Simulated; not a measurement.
# HfZrC2: the cost of one run

Computed with an electronic-structure code (DFT PBE, scalar-relativistic, plane waves, PAW, unless a step's input says otherwise).

## Step 1: The starting structure

Symmetry: P6/mmm, No. 191, hexagonal system. Conventional cell: a = 3.282 Å, b = 3.282 Å, c = 7.148 Å, α = 90.00°, β = 90.00°, γ = 120.00°. Zr (site symmetry 6/mmm) has 6 Zr at 3.28 Å and 2 Hf at 3.57 Å in its first shell of neighbours. Hf (site symmetry 6/mmm) is surrounded by 6 C at 1.90 Å. C (site symmetry -6m2) has 3 C at 1.90 Å and 3 Hf at 1.90 Å in its first shell of neighbours.

Coordinates:

```
Zr Hf C
1.0
     3.28249    0.00000    0.00000
    -1.64124    2.84272    0.00000
     0.00000    0.00000    7.14845
Zr Hf C
1 1 2
Direct
  0.00000 0.00000 0.50000
  0.00000 0.00000 0.00000
  0.33333 0.66667 0.00000
  0.66667 0.33333 0.00000
```

The cell is invented: random cell by space group and Wyckoff sites (P6/mmm, No. 191). The dimensions are guesses.

## Step 2: Probe: one point on a coarse mesh

The input, input.yaml:

```yaml
crystal:
  lattice:
    - [3.28248524, 0.0, 0.0]
    - [-1.64124262, 2.8427156, 0.0]
    - [0.0, 0.0, 7.14845132]
  atoms:
    - { symbol: Zr, position: [0.0, 0.0, 0.5] }
    - { symbol: Hf, position: [0.0, 0.0, 0.0] }
    - { symbol: C, position: [0.33333333, 0.66666667, 0.0] }
    - { symbol: C, position: [0.66666667, 0.33333333, 0.0] }
basis:
  ecutwfc: 420
kpoints:
  mp_grid: { grid: [6, 6, 4] }
hamiltonian:
  xc: pbe
scf:
  occupations: { method: gaussian, width: 0.1 }
  lower_state_search: "off"
output:
  forces: true
  stress: true
  eigenvalues: true
```

Started as:

```
> dft run input.yaml --threads 1 --pin off --max-ram 2560MiB --backend cpu --events-out ev --progress --plain --runs-dir out
```

**Question.** How long does this run take on 1 thread of Arm Neoverse V1, shared host, and how much memory does it need?

About 2.9 s, with a peak of 0.36 GiB.
